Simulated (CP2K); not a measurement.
# CH2BBrO (SMILES O=CBBr): PM6

Aim: the vertical ionisation energy of CH2BBrO at PM6, from 2 runs. The job is set up through an ASE script.

Program for the calculation: CP2K 2026.2.

2 further runs of the same task are left out: 2 set aside as unsound or not needed.

### 1 Starting point

CH2BBrO has 6 atoms, charge 0, and is taken as a singlet. SMILES: `O=CBBr`. Geometry: relaxed at GFN2-xTB. This is one conformer, not always the lowest.

Bond lengths: O1–C2 1.210 Å, C2–B3 1.600 Å, B3–Br4 1.841 Å, C2–H5 1.114 Å, B3–H6 1.170 Å. Angles: O1–C2–B3 124.6°, C2–B3–Br4 118.3°, O1–C2–H5 118.6°, B3–C2–H5 116.8°, C2–B3–H6 121.4°, Br4–B3–H6 120.3°.

### 2 Energy and forces at PM6

run.py reads:

```python
import numpy as np
from ase import Atoms
from ase.calculators.cp2k import CP2K

atoms = Atoms(['O', 'C', 'B', 'Br', 'H', 'H'],
              positions=[(0.647450, -1.505820, -0.684740),
                         (0.729070, -0.399610, -0.200230),
                         (-0.523090, 0.493180, 0.240690),
                         (-2.215310, -0.157310, -0.076930),
                         (1.740310, 0.038910, -0.040420),
                         (-0.378420, 1.530640, 0.761620)])
atoms.set_cell([14.0, 13.0, 11.4])
atoms.center()
template = """
&FORCE_EVAL
  METHOD Quickstep
  &DFT
    &QS
      METHOD PM6
      EPS_DEFAULT 1.0E-10
      &SE
        &COULOMB
          CUTOFF [angstrom] 50
          RC_RANGE [angstrom] 0
        &END COULOMB
        &EXCHANGE
          CUTOFF [angstrom] 50
          RC_RANGE [angstrom] 0
        &END EXCHANGE
      &END SE
    &END QS
    &POISSON
      PERIODIC NONE
      POISSON_SOLVER ANALYTIC
    &END POISSON
    &SCF
      SCF_GUESS ATOMIC
      EPS_SCF 1.0E-07
      MAX_SCF 80
      &DIAGONALIZATION
        ALGORITHM STANDARD
      &END DIAGONALIZATION
      &MIXING
        METHOD DIRECT_P_MIXING
        ALPHA 0.4
      &END MIXING
    &END SCF
    &PRINT
      &MOMENTS
        PERIODIC F
        REFERENCE COM
        MAX_MOMENT 1
      &END MOMENTS
      &MO ON
        ENERGIES T
        OCCUPATION_NUMBERS T
        NDIGITS 6
        &EACH
          QS_SCF 0
        &END EACH
        ADD_LAST NUMERIC
      &END MO
      &HIRSHFELD OFF
      &END HIRSHFELD
    &END PRINT
  &END DFT
  &SUBSYS
  &END SUBSYS
&END FORCE_EVAL
"""
calc = CP2K(command="cp2k.psmp -s", label="calc", inp=template, basis_set=None, basis_set_file=None, potential_file=None, pseudo_potential=None, xc=None, cutoff=None, max_scf=None, charge=None, uks=False,
            force_eval_method=None, print_level="LOW", poisson_solver=None, stress_tensor=False)
atoms.calc = calc
print("E / eV:", round(atoms.get_potential_energy(), 6))
forces = atoms.get_forces()
print(np.array2string(forces, precision=5, suppress_small=True))
print("largest force / (eV/A): %.4f" % np.linalg.norm(forces, axis=1).max())
```

Started as:

```bash
$ OMP_NUM_THREADS=1 python run.py
```

What it wrote:

```text
E / eV: -724.029397
[[-0.18293  0.5067   0.23993]
 [ 0.57959 -0.71618 -0.34524]
 [ 0.69885 -0.14444 -0.04795]
 [-0.8641  -0.31185 -0.16791]
 [-0.34095  0.16919  0.07643]
 [ 0.10954  0.49658  0.24475]]
largest force / (eV/A): 0.9839
```

calc.out:

```text
CP2K| version string:                                       CP2K version 2026.2
 CP2K| Input file name                                                  calc.inp

[... 16 lines left out ...]
 *** WARNING in qs_kind_types.F:2264 :: Information provided in the input ***
[... 5 lines left out ...]
 *** WARNING in qs_kind_types.F:2264 :: Information provided in the input ***
[... 5 lines left out ...]
 *** WARNING in qs_kind_types.F:2264 :: Information provided in the input ***
[... 82 lines left out ...]
  *** SCF run converged in    25 steps ***
[... 9 lines left out ...]
  Heat of formation [kcal/mol]:                               -26.59114439178786
[... 13 lines left out ...]
 SE_DIPOLE| Moment [a.u.]          -0.28904614      -0.94148436      -0.41407414
[... 1 line left out ...]
 SE_DIPOLE| Derivative [a.u.]       0.00000000       0.00000000       0.00000000
[... 27 lines left out ...]
 -------------------------------------------------------------------------------
```

Run time: 1.2 s. Hardware: 1 thread of Arm Neoverse N1, shared host; peak memory 0.14 GiB.

### 3 The doublet cation at the same level

run.py reads:

```python
import numpy as np
from ase import Atoms
from ase.calculators.cp2k import CP2K

atoms = Atoms(['O', 'C', 'B', 'Br', 'H', 'H'],
              positions=[(0.647450, -1.505820, -0.684740),
                         (0.729070, -0.399610, -0.200230),
                         (-0.523090, 0.493180, 0.240690),
                         (-2.215310, -0.157310, -0.076930),
                         (1.740310, 0.038910, -0.040420),
                         (-0.378420, 1.530640, 0.761620)])
atoms.set_cell([14.0, 13.0, 11.4])
atoms.center()
cp2k_input = """
&FORCE_EVAL
  METHOD QS
  &DFT
    CHARGE 1
    MULTIPLICITY 2
    SPIN_POLARIZED T
    &QS
      METHOD PM6
      EPS_DEFAULT 1.0E-10
      &SE
        &COULOMB
          CUTOFF [angstrom] 50
          RC_RANGE [angstrom] 0
        &END COULOMB
        &EXCHANGE
          CUTOFF [angstrom] 50
          RC_RANGE [angstrom] 0
        &END EXCHANGE
      &END SE
    &END QS
    ! cluster boundary conditions
    &POISSON
      PERIODIC NONE
      POISSON_SOLVER ANALYTIC
    &END POISSON
    &SCF
      SCF_GUESS ATOMIC
      EPS_SCF 1.0E-07
      MAX_SCF 30
      &OT ON
        MINIMIZER DIIS
        PRECONDITIONER FULL_ALL
      &END OT
      &OUTER_SCF
        EPS_SCF 1.0E-07
        MAX_SCF 10
      &END OUTER_SCF
    &END SCF
    &PRINT
      &MOMENTS
        PERIODIC F
        REFERENCE COM
        MAX_MOMENT 1
      &END MOMENTS
      &MO_CUBES
        NLUMO 3
        NHOMO -1
        WRITE_CUBE F
      &END MO_CUBES
      &HIRSHFELD OFF
      &END HIRSHFELD
    &END PRINT
  &END DFT
  &SUBSYS
  &END SUBSYS
&END FORCE_EVAL
"""
cp2k = CP2K(command="cp2k.psmp -s", label="mol", inp=cp2k_input, basis_set=None, basis_set_file=None, potential_file=None, pseudo_potential=None, xc=None, cutoff=None, max_scf=None, charge=None, uks=False,
            force_eval_method=None, print_level="LOW", poisson_solver=None, stress_tensor=False)
atoms.calc = cp2k
e = atoms.get_potential_energy()
f = atoms.get_forces()
print(f"energy = {e:.6f} eV")
print("forces (eV/angstrom):")
for s, v in zip(atoms.get_chemical_symbols(), f):
    print(f"{s:2s} {v[0]:10.5f} {v[1]:10.5f} {v[2]:10.5f}")
```

Started as:

```bash
$ OMP_NUM_THREADS=1 python run.py
```

What it wrote:

```text
energy = -714.719158 eV
forces (eV/angstrom):
O    -0.01063    0.86773    0.39953
C     1.06828   -2.15487   -0.98944
B    -2.00968    0.47812    0.25719
Br   -0.00658   -0.12358   -0.08320
H     0.31108    0.44401    0.17043
H     0.64753    0.48861    0.24549
```

mol.out:

```text
CP2K| version string:                                       CP2K version 2026.2
 CP2K| Input file name                                                   mol.inp

[... 19 lines left out ...]
 *** WARNING in qs_kind_types.F:2264 :: Information provided in the input ***
[... 8 lines left out ...]
 *** WARNING in qs_kind_types.F:2264 :: Information provided in the input ***
[... 94 lines left out ...]
  Heat of formation [kcal/mol]:                               188.22953751124092
[... 22 lines left out ...]
  *** SCF run converged in    18 steps ***
[... 11 lines left out ...]
  outer SCF iter =    2 RMS gradient =   0.46E-07 energy =        -26.2654468966
[... 3 lines left out ...]
 SE_DIPOLE| Moment [a.u.]          -3.08634194      -0.10547294      -0.03206857
[... 3 lines left out ...]
 *** WARNING in qs_scf_post_se.F:140 :: Printing of MO cube files not ***
[... 28 lines left out ...]
 -------------------------------------------------------------------------------
```

Run time: 2.2 s. Hardware: 1 thread of Arm Neoverse N1, shared host; peak memory 0.14 GiB.

### 4 Outcome

At PM6:

| quantity | value |
| --- | --- |
| singlet CH2BBrO: total energy | -26.60759 Eh |
| singlet CH2BBrO: dipole moment | 2.72 D |
| singlet CH2BBrO: HOMO energy | -9.81 eV |
| singlet CH2BBrO: heat of formation | -26.6 kcal/mol |
| doublet cation: total energy | -26.26545 Eh |
| doublet cation: heat of formation | 188.1 kcal/mol |
| vertical ionisation energy (to the doublet cation) | 9.310 eV |

What this shows: Removing an electron at fixed nuclei costs 9.31 eV (898 kJ/mol).
